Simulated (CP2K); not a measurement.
# C2H5BO (SMILES B1CCO1): AM1

What is the vertical singlet–triplet gap of C2H5BO at AM1? 

Program for the calculation: CP2K 2026.2.

4 further runs of the same task are left out: 4 set aside as unsound or not needed.

### 1 The molecule

C2H5BO has 9 atoms, charge 0, and is taken as a singlet. As SMILES, `B1CCO1`. Geometry: relaxed at PBE0-D4/def2-TZVP.

Bond lengths: B1–C2 1.580 Å, C2–C3 1.533 Å, B1–O4 1.364 Å, C3–O4 1.455 Å, B1–H5 1.195 Å, C2–H6 1.091 Å, C2–H7 1.091 Å, C3–H8 1.092 Å, C3–H9 1.092 Å. Some angles: B1–C2–C3 80.2°, C2–B1–O4 95.4°, C2–C3–O4 93.7°, B1–O4–C3 90.7°, B1–C2–H6 117.4°, B1–C2–H7 117.4°, C3–C2–H6 115.4°, C3–C2–H7 115.4°, C2–B1–H5 139.9°, O4–B1–H5 124.7°.

### 2 The energy at AM1

molecule.xyz reads:

```xyz
9

B     -0.402600     0.301700    -1.082000
C      0.506000     0.617000     0.171000
C     -0.098600    -0.719600     0.617700
O     -0.884800    -0.878500    -0.596200
H     -0.697000     0.772800    -2.139500
H      0.236300     1.479000     0.782200
H      1.586200     0.614100     0.021000
H     -0.757600    -0.681300     1.487200
H      0.600600    -1.551500     0.721500
```

calc.inp reads:

```
&FORCE_EVAL
  METHOD Quickstep
  &DFT
    &QS
      METHOD AM1
      EPS_DEFAULT 1.0E-10
      &SE
        &COULOMB
          CUTOFF [angstrom] 50
          RC_RANGE [angstrom] 0
        &END COULOMB
        &EXCHANGE
          CUTOFF [angstrom] 50
          RC_RANGE [angstrom] 0
        &END EXCHANGE
      &END SE
    &END QS
    &POISSON
      PERIODIC NONE
      POISSON_SOLVER ANALYTIC
    &END POISSON
    # SCF settings
    &SCF
      SCF_GUESS ATOMIC
      EPS_SCF 1.0E-07
      MAX_SCF 40
      &OT
        MINIMIZER DIIS
        PRECONDITIONER FULL_ALL
      &END OT
      &OUTER_SCF
        EPS_SCF 1.0E-07
        MAX_SCF 8
      &END OUTER_SCF
    &END SCF
    &PRINT
      &MOMENTS
        PERIODIC F
        REFERENCE COM
        MAX_MOMENT 1
      &END MOMENTS
      &MO_CUBES
        NLUMO 5
        NHOMO -1
        WRITE_CUBE F
      &END MO_CUBES
      &HIRSHFELD OFF
      &END HIRSHFELD
    &END PRINT
  &END DFT
  &SUBSYS
    # box in angstrom
    &CELL
      ABC 10.5 11 11.6
      PERIODIC NONE
    &END CELL
    &TOPOLOGY
      COORD_FILE_NAME molecule.xyz
      COORD_FILE_FORMAT XYZ
      &CENTER_COORDINATES
      &END CENTER_COORDINATES
    &END TOPOLOGY
  &END SUBSYS
&END FORCE_EVAL

&GLOBAL
  PROJECT calc
  RUN_TYPE ENERGY
  PRINT_LEVEL MEDIUM
&END GLOBAL
```

Command:

```sh
$ OMP_NUM_THREADS=1 cp2k.psmp -i calc.inp -o calc.out
```

What it wrote:

```text
CP2K| version string:                                       CP2K version 2026.2
[...]
 GLOBAL| Method name                                                        CP2K
[...]
 GLOBAL| Run type                                                         ENERGY
[...]
                             - Atoms:                                          9
[...]
                             - Spherical basis functions:                     21
[...]
 Number of electrons:                                                         22
[...]
     1 OT DIIS     0.15E+00    0.0     0.54138732       -21.0557881554 -2.11E+01
[...]
    12 OT DIIS     0.15E+00    0.0     0.00000004       -26.2648414669 -1.56E-12
  *** SCF run converged in    12 steps ***
  Core-core repulsion energy [eV]:                           1376.38477976449144
  Core Hamiltonian energy [eV]:                             -1126.11009847013588
  Two-electron integral energy [eV]:                        -1929.95472876558529
  Electronic energy [eV]:                                   -2091.08746285292818
  Total energy [eV]:                                         -714.70268308843708
  Atomic reference energy [eV]:                               713.01550323186154
  Heat of formation [kcal/mol]:                               -38.90729486619382
[...]
 SE_DIPOLE| Moment [Debye]         -0.94736897      -0.71768833      -0.86492591
 SE_DIPOLE| Derivative [a.u.]       0.00000000       0.00000000       0.00000000
 *** WARNING in qs_scf_post_se.F:140 :: Printing of MO cube files not ***
 *** implemented for Semi-Empirical method.                           ***
 ENERGY| Total FORCE_EVAL ( QS ) energy [hartree]            -26.264841466937632
[...]
```

Wall time 0.5 s (1 thread of Arm Neoverse V2, shared host).

### 3 The triplet, same level

molecule.xyz is that of step 2.

qs.inp reads:

```
&GLOBAL
 PROJECT qs
 RUN_TYPE ENERGY
 PRINT_LEVEL MEDIUM
&END GLOBAL

&FORCE_EVAL
 METHOD QS
 &DFT
  CHARGE 0
  MULTIPLICITY 3
  SPIN_POLARIZED T
  ! Quickstep
  &QS
   METHOD AM1
   EPS_DEFAULT 1.0E-10
   &SE
    &COULOMB
     CUTOFF [angstrom] 50
     RC_RANGE [angstrom] 0
    &END COULOMB
    &EXCHANGE
     CUTOFF [angstrom] 50
     RC_RANGE [angstrom] 0
    &END EXCHANGE
   &END SE
  &END QS
  &POISSON
   PERIODIC NONE
   POISSON_SOLVER ANALYTIC
  &END POISSON
  &SCF
   SCF_GUESS ATOMIC
   EPS_SCF 1.0E-07
   MAX_SCF 40
   &OT ON
    MINIMIZER DIIS
    PRECONDITIONER FULL_ALL
   &END OT
   &OUTER_SCF
    EPS_SCF 1.0E-07
    MAX_SCF 8
   &END OUTER_SCF
  &END SCF
  &PRINT
   &MOMENTS
    PERIODIC F
    REFERENCE COM
    MAX_MOMENT 1
   &END MOMENTS
   &MO_CUBES
    NLUMO 5
    NHOMO -1
    WRITE_CUBE F
   &END MO_CUBES
   &HIRSHFELD OFF
   &END HIRSHFELD
  &END PRINT
 &END DFT
 ! structure
 &SUBSYS
  &CELL
   ABC [angstrom] 10.5 11 11.6
   PERIODIC NONE
  &END CELL
  &TOPOLOGY
   COORD_FILE_NAME molecule.xyz
   COORD_FILE_FORMAT XYZ
   &CENTER_COORDINATES
   &END CENTER_COORDINATES
  &END TOPOLOGY
 &END SUBSYS
&END FORCE_EVAL
```

Command:

```sh
$ OMP_NUM_THREADS=1 cp2k.psmp -i qs.inp -o qs.out
```

What it wrote:

```text
CP2K| version string:                                       CP2K version 2026.2
[...]
 GLOBAL| Method name                                                        CP2K
[...]
 GLOBAL| Run type                                                         ENERGY
[...]
                             - Atoms:                                          9
[...]
                             - Spherical basis functions:                     21
[...]
 Number of electrons:                                                         12
[...]
     1 OT DIIS     0.15E+00    0.0     0.24190435       -21.1013986670 -2.11E+01
[...]
    24 OT DIIS     0.15E+00    0.0     0.00000007       -26.0833898945 -5.02E-12
  *** SCF run converged in    24 steps ***
  Core-core repulsion energy [eV]:                           1376.38477976449144
  Core Hamiltonian energy [eV]:                             -1122.93814558403733
  Two-electron integral energy [eV]:                        -1926.42353776056825
  Electronic energy [eV]:                                   -2086.14991446432123
  Total energy [eV]:                                         -709.76513469983001
  Atomic reference energy [eV]:                               713.01550323186154
  Heat of formation [kcal/mol]:                                74.95528494290463
[...]
 SE_DIPOLE| Moment [Debye]         -1.25955213      -0.28092060      -1.91412083
 SE_DIPOLE| Derivative [a.u.]       0.00000000       0.00000000       0.00000000
 *** WARNING in qs_scf_post_se.F:140 :: Printing of MO cube files not ***
 *** implemented for Semi-Empirical method.                           ***
 ENERGY| Total FORCE_EVAL ( QS ) energy [hartree]            -26.083389894513566
[...]
```

It took 0.95 s on 1 thread of Arm Neoverse V2, shared host.

### 4 Results

At AM1:

| quantity | value |
| --- | --- |
| singlet: total energy | -26.26484 Eh |
| singlet: dipole moment | 1.47 D |
| singlet: heat of formation | -38.9 kcal/mol |
| triplet: total energy | -26.08339 Eh |
| triplet: dipole moment | 2.31 D |
| triplet: heat of formation | 75.0 kcal/mol |
| vertical energy of the triplet above the singlet | 4.938 eV |

At this shape the triplet lies 4.94 eV (114 kcal/mol) above the singlet.
